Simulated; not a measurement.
**In3B: optical response**

The task, for In3B: relax the cell, tighten the relaxation for response calculations, compute the optical spectrum and estimate band transport.

Method: DFT PBE, scalar-relativistic, plane waves, PAW.

## (1) Starting point

It takes space group Pm-3m (No. 221, cubic). Conventional cell: a = 3.967 Å, b = 3.967 Å, c = 3.967 Å, α = 90.00°, β = 90.00°, γ = 90.00°. Around In (site symmetry 4/mmm) lie 8 In at 2.80 Å and 4 B at 2.80 Å. Around B (site symmetry m-3m) lie 12 In at 2.80 Å.

Structure file:

```
In B
1.0
     3.96675    0.00000    0.00000
     0.00000    3.96675    0.00000
     0.00000    0.00000    3.96675
In B
3 1
Direct
  0.00000 0.50000 0.50000
  0.50000 0.00000 0.50000
  0.50000 0.50000 0.00000
  0.00000 0.00000 0.00000
```

This is a trial structure built by rule; it need not be a known or stable form of this composition.

## (2) Probe: one point at the start

The input, input.yaml:

```yaml
crystal:
  lattice:
    - [3.9667532468, 0.0, 0.0]
    - [0.0, 3.9667532468, 0.0]
    - [0.0, 0.0, 3.9667532468]
  atoms:
    - { symbol: In, position: [0.0, 0.5, 0.5] }
    - { symbol: In, position: [0.5, 0.0, 0.5] }
    - { symbol: In, position: [0.5, 0.5, 0.0] }
    - { symbol: B, position: [0.0, 0.0, 0.0] }
basis:
  ecutwfc: 420
kpoints:
  mp_grid: { grid: [4, 4, 4] }
hamiltonian:
  xc: pbe
scf:
  occupations: { method: gaussian, width: 0.1 }
output:
  forces: true
  stress: true
  eigenvalues: true
```

Output, cut to the lines that bear on the results:

```text
Warning: RAYON_NUM_THREADS=1 ignored (pool sized by the plan → 1); use --threads N
[...]
Pseudopotentials: kind: paw
Pseudopotential: In, paw, valence charge 13, recommended cutoff 420 eV (normal), In.paw
Pseudopotential: B, paw, valence charge 3, recommended cutoff 420 eV (normal), B.paw
Functional definition: PBE
[...]
Crystal: 4 atoms, lattice volume = 62.417 Å³
Basis set: ecut = 420 eV, 1213 PW (Γ), exchange–correlation on 54×54×54 points (8 copies of the dense FFT grid, shifted against one another)
Bands: 26, of which v1, the nominal top of the filled ones, is band 21 counted from 1 (20 counted from 0)
Symmetry: 48 space group operations
Space group: Pm-3m (ITA 221), of the structure as read, at distance tolerance 4.0e-5 Å
k-points: 10 of 64
[...]
SCF iter   1: F=—  HF=-16943.612387 eV  |F-HF|=—  |Δ(HF+E_count)|=         —  Δρ=3.67e-3  dr2=1.40e-2  ethr=1.77e-3  ⟨swp⟩=7.0  Hψ=1290  notcnv=0
[...]
SCF iter   7: F=-16943.608291 eV  HF=-16943.608291 eV  |F-HF|=5.57e-9  |Δ(HF+E_count)|=   1.81e-8  Δρ=2.54e-6  dr2=7.07e-9  ethr=2.38e-10  ⟨swp⟩=5.9  Hψ=944  notcnv=0
[...]
SCF converged after 7 iterations
Free energy (F): -16943.608291 eV
[...]
E sigma→0 (E₀):  -16943.604001 eV
Entropy (-TS):   -0.008580 eV (-2.145 meV/atom)
Fermi energy:    15.356967 eV
[...]
--- Forces (eV/Å), atoms counted from 1 ---
  atom   1  In     0.00000000     0.00000000     0.00000000
  atom   2  In     0.00000000    -0.00000000     0.00000000
  atom   3  In    -0.00000000     0.00000000     0.00000000
  atom   4  B     -0.00000000    -0.00000000     0.00000000
[...]
--- Stress (GPa, compression-positive) ---
       38.109590       0.000000       0.000000
        0.000000      38.109590       0.000000
        0.000000      -0.000000      38.109590
  P = ⅓ Tr σ = 38.1096 GPa (381.096 kbar)
--- Band table (eV; the first three rows and the last of 10) ---
  k-point 0: bands = ["-0.8783", "-0.6706", "-0.6706", "-0.6706", "-0.1795", "-0.1795", "0.4922", "0.4922", "0.4922", "0.6889", "0.6889", "1.0229", "1.1169", "1.1169", "1.1169", "2.6037", "11.8483", "11.8483", "11.8483", "12.9584", "15.2270", "15.2270", "18.6542", "18.6542", "18.6543", "22.2525"]
[...]
```

Wall time 1.2 s (1 thread of an Arm CPU, shared host); peak memory 0.29 GiB.

The probe gives pressure 38.1 GPa, largest force 0.00 eV/Å, gap on this mesh none (metal). Stress or forces are large, so a loose relaxation on a coarse mesh comes first.

## (3) Coarse relaxation

Edit input.yaml of step 2 so:

```diff
@@ -13,3 +13,3 @@
 kpoints:
-  mp_grid: { grid: [4, 4, 4] }
+  mp_grid: { grid: [6, 6, 6] }
 hamiltonian:
@@ -22 +22,6 @@
   eigenvalues: true
+relax:
+  adjacent_minimum: "off"
+  f_tol: 0.05
+  max_steps: 80
+  cell: { stress_tol: 0.5 }
```

Output:

```text
Warning: RAYON_NUM_THREADS=1 ignored (pool sized by the plan → 1); use --threads N
Engine: dft, aarch64-unknown-linux-gnu
[... 4 set-up lines as earlier in the session ...]
  parameter kappa = 0.804
  parameter beta = 0.06672455060314922
  exchange = pbe_x(kappa = kappa, mu = beta*pi^2/3)
  correlation = pbe_c(beta = beta)
Crystal: 4 atoms, lattice volume = 62.417 Å³
Basis set: ecut = 420 eV, 1213 PW (Γ), exchange–correlation on 54×54×54 points (8 copies of the dense FFT grid, shifted against one another)
Bands: 26, of which v1, the nominal top of the filled ones, is band 21 counted from 1 (20 counted from 0)
[... 2 set-up lines as earlier in the session ...]
k-points: 20 of 216
Non-local potential: In, projectors of the file, l = 0: 2, l = 1: 2, l = 2: 2, l = 3: 2
Non-local potential: B, projectors of the file, l = 0: 2, l = 1: 2, l = 2: 1
PAW form: soft (Blöchl's): semilocal exchange-correlation on the pseudo side does not see the compensation charge
PAW one-centre angular grid: In, 590 points (default); XC on 64 Gauss nodes
PAW one-centre angular grid: B, 110 points (default); XC on 64 Gauss nodes
Initial density: superposition of atomic densities (neutral atoms: chi_scale 0, normalization atom), corrected by the library's trained network
Initial wavefunctions: pseudopotential atomic-orbital guess
Functional: x = pbe(κ = 0.804, μ = 0.2195149727645171), c = pbe(β = 0.06672455060314922)
SCF iter   1: F=—  HF=-16943.700572 eV  |F-HF|=—  |Δ(HF+E_count)|=         —  Δρ=2.43e-3  dr2=3.73e-3  ethr=1.77e-3  ⟨swp⟩=7.9  Hψ=2637  notcnv=0
preconditioner: auto → Kerker (q_TF=auto, 2.554 Å⁻¹)  [metal: Δε(μ)=0.025 eV  Ē_g=15.500 eV  σ=0.100 eV  W_gap=0.14  n_scr=18 (ndim 8)  ℏωp=30.5 eV  f_vac=0.000  D(μ)=1.93/eV (n_scr^D=18)]
SCF iter   2: F=—  HF=-16943.699763 eV  |F-HF|=—  |Δ(HF+E_count)|=   8.09e-4  Δρ=1.22e-3  dr2=9.72e-4  ethr=8.87e-6  ⟨swp⟩=1.9  Hψ=859  notcnv=0
SCF iter   3: F=—  HF=-16943.699585 eV  |F-HF|=—  |Δ(HF+E_count)|=   1.77e-4  Δρ=2.40e-4  dr2=6.58e-5  ethr=2.31e-6  ⟨swp⟩=2.2  Hψ=676  notcnv=0
SCF iter   4: F=—  HF=-16943.699574 eV  |F-HF|=—  |Δ(HF+E_count)|=   1.19e-5  Δρ=1.04e-4  dr2=6.68e-6  ethr=1.57e-7  ⟨swp⟩=2.8  Hψ=893  notcnv=0
SCF iter   5: F=—  HF=-16943.699572 eV  |F-HF|=—  |Δ(HF+E_count)|=   1.91e-6  Δρ=1.82e-5  dr2=2.31e-7  ethr=1.59e-8  ⟨swp⟩=2.0  Hψ=645  notcnv=0
SCF iter   6: F=-16943.699572 eV  HF=-16943.699572 eV  |F-HF|=1.31e-10  |Δ(HF+E_count)|=   4.17e-8  Δρ=4.38e-6  dr2=1.05e-8  ethr=2.38e-10  ⟨swp⟩=6.5  Hψ=2085  notcnv=0
SCF 1 converged in 6 iterations: F = -16943.699572 eV  dr2 = 1.05e-8
relax step   1: F+E_penalty+E_count = -16943.69957162 eV  Δ(F+E_penalty+E_count) = +0.000e0 eV  max|allowed force component| = 2.672e-29 eV/Å  Δτ_max = 0.0000 Å  P = +38.985 GPa  Ω = 62.417 Å³  (6 SCF iters, dr2 threshold 1.00e-7 eV, accepted)
Crystal: 4 atoms, lattice volume = 71.998 Å³
Basis set: ecut = 420 eV, 1365 PW (Γ), exchange–correlation on 54×54×54 points (8 copies of the dense FFT grid, shifted against one another)
Initial density: handed on by an earlier stage of this run
Initial wavefunctions: those handed on with the density
iter 1 solved again at ethr=5.76e-4 eV; its pass at ethr=3.10e-3 eV (dr2=2.42e-1 eV) is discarded
SCF iter   1: F=—  HF=-16945.310300 eV  |F-HF|=—  |Δ(HF+E_count)|=         —  Δρ=1.12e-2  dr2=2.43e-1  ethr=5.76e-4  ⟨swp⟩=1.0  Hψ=3276  notcnv=0
preconditioner: auto → Kerker (q_TF=auto, 2.494 Å⁻¹)  [metal: Δε(μ)=0.080 eV  Ē_g=14.978 eV  σ=0.100 eV  W_gap=0.41  n_scr=18 (ndim 8)  ℏωp=28.4 eV  f_vac=0.000  D(μ)=1.68/eV (n_scr^D=6)]
SCF iter   2: F=—  HF=-16945.261443 eV  |F-HF|=—  |Δ(HF+E_count)|=   4.89e-2  Δρ=5.02e-3  dr2=4.61e-2  ethr=5.76e-4  ⟨swp⟩=2.0  Hψ=647  notcnv=0
SCF iter   3: F=—  HF=-16945.250647 eV  |F-HF|=—  |Δ(HF+E_count)|=   1.08e-2  Δρ=1.35e-3  dr2=1.27e-3  ethr=1.10e-4  ⟨swp⟩=2.0  Hψ=637  notcnv=0
SCF iter   4: F=—  HF=-16945.250363 eV  |F-HF|=—  |Δ(HF+E_count)|=   2.84e-4  Δρ=3.58e-4  dr2=5.90e-5  ethr=3.03e-6  ⟨swp⟩=2.5  Hψ=985  notcnv=0
SCF iter   5: F=—  HF=-16945.250374 eV  |F-HF|=—  |Δ(HF+E_count)|=   1.07e-5  Δρ=5.99e-5  dr2=1.69e-6  ethr=1.41e-7  ⟨swp⟩=2.0  Hψ=938  notcnv=0
SCF iter   6: F=-16945.250374 eV  HF=-16945.250374 eV  |F-HF|=2.27e-8  |Δ(HF+E_count)|=   3.66e-7  Δρ=1.25e-5  dr2=8.87e-8  ethr=9.52e-10  ⟨swp⟩=5.7  Hψ=2067  notcnv=0
SCF 2 converged in 6 iterations: F = -16945.250374 eV  dr2 = 8.87e-8
relax step   2: F+E_penalty+E_count = -16945.25037401 eV  Δ(F+E_penalty+E_count) = -1.551e0 eV  max|allowed force component| = 6.171e-30 eV/Å  Δτ_max = 0.0000 Å  P = +15.809 GPa  Ω = 71.998 Å³  energy of the carried Pulay correction = -6.187e-3 eV  (6 SCF iters, dr2 threshold 4.00e-7 eV, accepted)
Crystal: 4 atoms, lattice volume = 80.388 Å³
Basis set: ecut = 420 eV, 1575 PW (Γ), exchange–correlation on 54×54×54 points (8 copies of the dense FFT grid, shifted against one another)
iter 1 solved again at ethr=1.90e-4 eV; its pass at ethr=3.10e-3 eV (dr2=7.96e-2 eV) is discarded
SCF iter   1: F=—  HF=-16945.791797 eV  |F-HF|=—  |Δ(HF+E_count)|=         —  Δρ=6.22e-3  dr2=8.02e-2  ethr=1.90e-4  ⟨swp⟩=1.0  Hψ=3146  notcnv=0
preconditioner: auto → Kerker (q_TF=auto, 2.449 Å⁻¹)  [metal: Δε(μ)=0.072 eV  Ē_g=14.429 eV  σ=0.100 eV  W_gap=0.39  n_scr=18 (ndim 8)  ℏωp=26.8 eV  f_vac=0.000  D(μ)=2.24/eV (n_scr^D=18)]
SCF iter   2: F=—  HF=-16945.775892 eV  |F-HF|=—  |Δ(HF+E_count)|=   1.59e-2  Δρ=2.87e-3  dr2=1.34e-2  ethr=1.90e-4  ⟨swp⟩=1.8  Hψ=555  notcnv=0
SCF iter   3: F=—  HF=-16945.772974 eV  |F-HF|=—  |Δ(HF+E_count)|=   2.92e-3  Δρ=8.84e-4  dr2=6.69e-4  ethr=3.19e-5  ⟨swp⟩=1.9  Hψ=575  notcnv=0
SCF iter   4: F=—  HF=-16945.772832 eV  |F-HF|=—  |Δ(HF+E_count)|=   1.42e-4  Δρ=2.19e-4  dr2=2.59e-5  ethr=1.59e-6  ⟨swp⟩=2.6  Hψ=956  notcnv=0
SCF iter   5: F=—  HF=-16945.772848 eV  |F-HF|=—  |Δ(HF+E_count)|=   1.62e-5  Δρ=4.29e-5  dr2=1.58e-6  ethr=6.17e-8  ⟨swp⟩=2.1  Hψ=940  notcnv=0
SCF iter   6: F=-16945.772849 eV  HF=-16945.772849 eV  |F-HF|=2.69e-8  |Δ(HF+E_count)|=   8.52e-8  Δρ=1.16e-5  dr2=9.68e-8  ethr=9.52e-10  ⟨swp⟩=5.5  Hψ=2303  notcnv=0
SCF 3 converged in 6 iterations: F = -16945.772849 eV  dr2 = 9.68e-8
relax step   3: F+E_penalty+E_count = -16945.77284855 eV  Δ(F+E_penalty+E_count) = -5.225e-1 eV  max|allowed force component| = 1.219e-28 eV/Å  Δτ_max = 0.0000 Å  P = +5.242 GPa  Ω = 80.388 Å³  energy of the carried Pulay correction = -1.093e-2 eV  (6 SCF iters, dr2 threshold 4.00e-7 eV, accepted)
Crystal: 4 atoms, lattice volume = 85.313 Å³
Basis set: ecut = 420 eV, 1743 PW (Γ), exchange–correlation on 54×54×54 points (8 copies of the dense FFT grid, shifted against one another)
iter 1 solved again at ethr=4.74e-5 eV; its pass at ethr=3.10e-3 eV (dr2=1.99e-2 eV) is discarded
SCF iter   1: F=—  HF=-16945.873401 eV  |F-HF|=—  |Δ(HF+E_count)|=         —  Δρ=3.01e-3  dr2=2.05e-2  ethr=4.74e-5  ⟨swp⟩=1.0  Hψ=2756  notcnv=0
preconditioner: auto → Resta (q_TF=auto, 2.424 Å⁻¹)  ε∞=4.4  [insulator: Δε(μ)=0.152 eV  Ē_g=14.142 eV  σ=0.100 eV  W_gap=0.64  n_scr=18 (ndim 8)  ℏωp=26.1 eV  f_vac=0.000  D(μ)=1.70/eV (n_scr^D=6)  ε∞_Penn≈4.4]
SCF iter   2: F=—  HF=-16945.868624 eV  |F-HF|=—  |Δ(HF+E_count)|=   4.78e-3  Δρ=1.12e-3  dr2=9.86e-4  ethr=4.74e-5  ⟨swp⟩=1.9  Hψ=580  notcnv=0
SCF iter   3: F=—  HF=-16945.868446 eV  |F-HF|=—  |Δ(HF+E_count)|=   1.78e-4  Δρ=5.53e-4  dr2=2.18e-4  ethr=2.35e-6  ⟨swp⟩=1.2  Hψ=531  notcnv=0
SCF iter   4: F=—  HF=-16945.868425 eV  |F-HF|=—  |Δ(HF+E_count)|=   2.09e-5  Δρ=6.36e-5  dr2=2.04e-6  ethr=5.19e-7  ⟨swp⟩=2.7  Hψ=881  notcnv=0
SCF iter   5: F=-16945.868425 eV  HF=-16945.868425 eV  |F-HF|=9.31e-8  |Δ(HF+E_count)|=   3.02e-7  Δρ=1.66e-5  dr2=1.44e-7  ethr=9.52e-10  ⟨swp⟩=5.7  Hψ=2269  notcnv=0
SCF 4 converged in 5 iterations: F = -16945.868425 eV  dr2 = 1.44e-7
relax step   4: F+E_penalty+E_count = -16945.86842494 eV  Δ(F+E_penalty+E_count) = -9.558e-2 eV  max|allowed force component| = 1.804e-29 eV/Å  Δτ_max = 0.0000 Å  P = +1.245 GPa  Ω = 85.313 Å³  energy of the carried Pulay correction = -1.347e-2 eV  (5 SCF iters, dr2 threshold 4.00e-7 eV, accepted)
Crystal: 4 atoms, lattice volume = 87.286 Å³
iter 1 solved again at ethr=4.73e-6 eV; its pass at ethr=3.10e-3 eV (dr2=1.99e-3 eV) is discarded
SCF iter   1: F=—  HF=-16945.874465 eV  |F-HF|=—  |Δ(HF+E_count)|=         —  Δρ=9.50e-4  dr2=2.05e-3  ethr=4.73e-6  ⟨swp⟩=1.1  Hψ=2717  notcnv=0
preconditioner: auto → Resta (q_TF=auto, 2.415 Å⁻¹)  ε∞=4.4  [insulator: Δε(μ)=0.188 eV  Ē_g=14.018 eV  σ=0.100 eV  W_gap=0.67  n_scr=18 (ndim 8)  ℏωp=25.8 eV  f_vac=0.000  D(μ)=1.58/eV (n_scr^D=6)  ε∞_Penn≈4.4]
SCF iter   2: F=—  HF=-16945.873993 eV  |F-HF|=—  |Δ(HF+E_count)|=   4.72e-4  Δρ=3.62e-4  dr2=1.05e-4  ethr=4.73e-6  ⟨swp⟩=1.9  Hψ=579  notcnv=0
SCF iter   3: F=—  HF=-16945.873993 eV  |F-HF|=—  |Δ(HF+E_count)|=   5.74e-7  Δρ=1.78e-4  dr2=2.38e-5  ethr=2.50e-7  ⟨swp⟩=1.3  Hψ=533  notcnv=0
SCF iter   4: F=-16945.873988 eV  HF=-16945.873988 eV  |F-HF|=8.92e-8  |Δ(HF+E_count)|=   4.90e-6  Δρ=2.00e-5  dr2=2.21e-7  ethr=9.52e-10  ⟨swp⟩=3.9  Hψ=2395  notcnv=0
SCF 5 converged in 4 iterations: F = -16945.873988 eV  dr2 = 2.21e-7
relax step   5: F+E_penalty+E_count = -16945.87398760 eV  Δ(F+E_penalty+E_count) = -5.563e-3 eV  max|allowed force component| = 5.325e-30 eV/Å  Δτ_max = 0.0000 Å  P = -0.162 GPa  Ω = 87.286 Å³  energy of the carried Pulay correction = -1.444e-2 eV  (4 SCF iters, dr2 threshold 4.00e-7 eV, accepted)
Basis set: ecut = 420 eV, 1743 PW (Γ), exchange–correlation on 60×60×60 points (8 copies of the dense FFT grid, shifted against one another)
Initial wavefunctions: pseudopotential atomic-orbital guess (no wavefunctions were taken with the density)
iter 1 solved again at ethr=4.67e-7 eV; its pass at ethr=3.10e-3 eV (dr2=1.96e-4 eV) is discarded
SCF iter   1: F=—  HF=-16945.901114 eV  |F-HF|=—  |Δ(HF+E_count)|=         —  Δρ=4.45e-4  dr2=5.11e-5  ethr=4.67e-7  ⟨swp⟩=2.2  Hψ=3367  notcnv=0
preconditioner: auto → Resta (q_TF=auto, 2.415 Å⁻¹)  ε∞=4.4  [insulator: Δε(μ)=0.207 eV  Ē_g=13.994 eV  σ=0.100 eV  W_gap=0.68  n_scr=18 (ndim 8)  ℏωp=25.8 eV  f_vac=0.000  D(μ)=1.59/eV (n_scr^D=6)  ε∞_Penn≈4.4]
SCF iter   2: F=—  HF=-16945.901172 eV  |F-HF|=—  |Δ(HF+E_count)|=   5.73e-5  Δρ=2.05e-4  dr2=6.05e-6  ethr=1.22e-7  ⟨swp⟩=2.2  Hψ=924  notcnv=0
SCF iter   3: F=—  HF=-16945.901204 eV  |F-HF|=—  |Δ(HF+E_count)|=   3.23e-5  Δρ=5.89e-5  dr2=7.53e-7  ethr=1.44e-8  ⟨swp⟩=2.0  Hψ=944  notcnv=0
SCF iter   4: F=—  HF=-16945.901211 eV  |F-HF|=—  |Δ(HF+E_count)|=   6.66e-6  Δρ=5.91e-6  dr2=4.89e-8  ethr=1.79e-9  ⟨swp⟩=3.0  Hψ=959  notcnv=0
SCF iter   5: F=-16945.901211 eV  HF=-16945.901211 eV  |F-HF|=1.95e-9  |Δ(HF+E_count)|=   7.81e-9  Δρ=1.34e-6  dr2=6.66e-10  ethr=9.52e-12  ⟨swp⟩=3.0  Hψ=1932  notcnv=0
SCF 6 converged in 5 iterations: F = -16945.901211 eV  dr2 = 6.66e-10
relax step   6: F+E_penalty+E_count = -16945.90121063 eV  Δ(F+E_penalty+E_count) = -2.722e-2 eV  max|allowed force component| = 1.223e-29 eV/Å  Δτ_max = 0.0000 Å  P = +0.381 GPa  Ω = 87.286 Å³  stress off target by 3.81e-1 GPa  SCF on the basis re-selected at this cell (its energy is not comparable with the rows above)  (5 SCF iters)
basis re-selected at this cell: Δ(F+E_penalty+E_count) = -2.722e-2 eV, ΔP = +0.543 GPa vs the last step (what re-selecting the basis moved, of the pressure what is left beyond the Pulay correction that the steps carried, after the strain that the cell walked since its last selection, with what the two solves' SCF thresholds leave and, on support functions, any second-order correction that the steps lacked; it is no measure of the basis error at this ecutwfc). The dense FFT grid was sized anew with the basis: this SCF ran on 30×30×30 points, the steps before it on 27×27×27, so part of this shift can come from that change (see relax.cell in the input reference). This SCF's stress stands 3.81e-1 GPa from its target on what of the cell is left free (relax.cell.stress_tol is 5.00e-1 GPa) and its largest allowed force component is 1.22e-29 eV/Å (relax.f_tol is 5.00e-2 eV/Å): within both
SCF converged after 5 iterations
Free energy (F): -16945.901211 eV
Harris-Foulkes:  -16945.901211 eV  (|F-HF|=1.95e-9)
Internal energy: -16945.893280 eV  (E = F + TS)
E sigma→0 (E₀):  -16945.897245 eV
Entropy (-TS):   -0.007931 eV (-1.983 meV/atom)
Fermi energy:    9.872305 eV
--- Per-component energies (eV) ---
  E_band       = -67.734515
  E_kinetic    = 760.529725
  E_local      = -3396.481037  (includes V_loc(G=0)·N_el)
  E_nonlocal   = 1114.544291
  E_hartree    = 1344.659481
  E_xc         = -675.909056
  E_vxc        = -332.790295  (∫ρ·V_xc dr)
  E_paw        = -12537.006475  (= ΣΔE_a)
  E_vpaw       = -902.856148  (= ΣTr[D̂ρ^β])
  E_aug_tail   = 0.000075  (compensation charges beyond the density's cutoff)
  E_ewald      = -3556.230283
  E_smearing   = -0.007931  (= −TS)
  E_closure    = -0.000000  (closes the sum)
  Σ components = -16945.901211   (vs F -16945.901211, Δ=0.00e0)
--- Forces (eV/Å), atoms counted from 1 ---
  atom   1  In     0.00000000    -0.00000000    -0.00000000
  atom   2  In     0.00000000     0.00000000     0.00000000
  atom   3  In    -0.00000000    -0.00000000     0.00000000
  atom   4  B      0.00000000    -0.00000000     0.00000000
  max |Σ_I F_I| component: 1.68e-29 eV/Å
--- Stress (GPa, compression-positive) ---
        0.381498      -0.000000      -0.000000
       -0.000000       0.381498      -0.000000
       -0.000000      -0.000000       0.381498
  P = ⅓ Tr σ = 0.3815 GPa (3.815 kbar)
--- Band table (eV; the first three rows and the last of 20) ---
  k-point 0: bands = ["-5.0677", "-5.0473", "-5.0473", "-5.0473", "-4.8034", "-4.8034", "-4.5433", "-4.5433", "-4.5433", "-4.4554", "-4.4554", "-4.3136", "-4.2618", "-4.2618", "-4.2618", "-0.1297", "6.7023", "7.5968", "7.5968", "7.5968", "8.6995", "8.6995", "12.6856", "12.6856", "12.6856", "15.3616"]
  k-point 1: bands = ["-5.0395", "-5.0297", "-5.0032", "-5.0032", "-4.7967", "-4.7724", "-4.5512", "-4.5475", "-4.5475", "-4.4851", "-4.4547", "-4.3388", "-4.3197", "-4.3197", "-4.2617", "0.0901", "5.3250", "7.3446", "7.8577", "7.8577", "8.8460", "10.6227", "12.2418", "12.3588", "12.3588", "14.2464"]
  k-point 2: bands = ["-5.0231", "-4.9367", "-4.8799", "-4.8799", "-4.7803", "-4.6947", "-4.5681", "-4.5672", "-4.5672", "-4.5648", "-4.4593", "-4.4593", "-4.4547", "-4.4036", "-4.2617", "0.7547", "3.4252", "7.4830", "8.6040", "8.6040", "9.2334", "11.1933", "11.2102", "11.2102", "12.7294", "13.5595"]
  k-point 19: bands = ["-4.9149", "-4.9149", "-4.9149", "-4.8635", "-4.8045", "-4.8045", "-4.8045", "-4.5323", "-4.5323", "-4.5323", "-4.4745", "-4.4745", "-4.3114", "-4.3114", "-4.3114", "4.8683", "5.8968", "5.8968", "5.8968", "5.9570", "6.4886", "6.4886", "6.4886", "15.1083", "15.1083", "15.1083"]
--- Relaxed structure (5 steps of the walk, 5 accepted, 1 SCFs on fresh bases) ---
  F+E_penalty+E_count = -16945.90121063 eV   max|allowed force component| = 1.223e-29 eV/Å   (the final SCF, on the basis selected at the relaxed cell)
  cell:  # Å, volume = 87.2855 Å³
    - [4.435889531703162, -2.186732957689674e-33, -4.276423536147513e-50]
    - [-1.9299422984380424e-33, 4.435889531703162, -3.851859888774472e-34]
    - [-4.276423536147513e-50, -3.851859888774472e-34, 4.435889531703162]
  atoms:
    - { symbol: In, position: [-5.05747875013248e-36, 0.5, 0.5] }
    - { symbol: In, position: [0.5, 1.7781903616243378e-46, 0.5] }
    - { symbol: In, position: [0.5, 0.5, 1.2643696874717225e-37] }
    - { symbol: B, position: [1.7195427750939876e-35, -5.220716395141706e-47, -3.793109062442554e-37] }
```

It took 13 s on 1 thread of an Arm CPU, shared host; peak memory 0.34 GiB.

Step by step:

```
step  energy from step 1 (eV/cell)  largest force component (eV/Å)  pressure (GPa)  volume (Å³)
   1                        0.0000                          0.0000           38.99        62.42
   2                       -1.5508                          0.0000           15.81        72.00
   3                       -2.0733                          0.0000            5.24        80.39
   4                       -2.1689                          0.0000            1.24        85.31
   5                       -2.1744                          0.0000           -0.16        87.29
   6                       -2.2016                          0.0000            0.38        87.29
```

Step 1 is the start. Step 6 repeats the geometry before it on a plane-wave basis chosen anew for that cell, so its energy need not be comparable with the rows above.

|  | before | after | change |
| --- | --- | --- | --- |
| a (Å) | 3.967 | 4.436 | +11.8 % |
| b (Å) | 3.967 | 4.436 | +11.8 % |
| c (Å) | 3.967 | 4.436 | +11.8 % |
| volume (Å³/atom) | 15.60 | 21.82 | +39.8 % |
| shortest distance (Å) | 2.805 | 3.137 | +11.8 % |
| space group (0.01 Å) | Pm-3m | Pm-3m | same |

Forces and stress were held to the start's 48 operations: a distortion of lower symmetry was not tested.

[end of part 1 of 2]
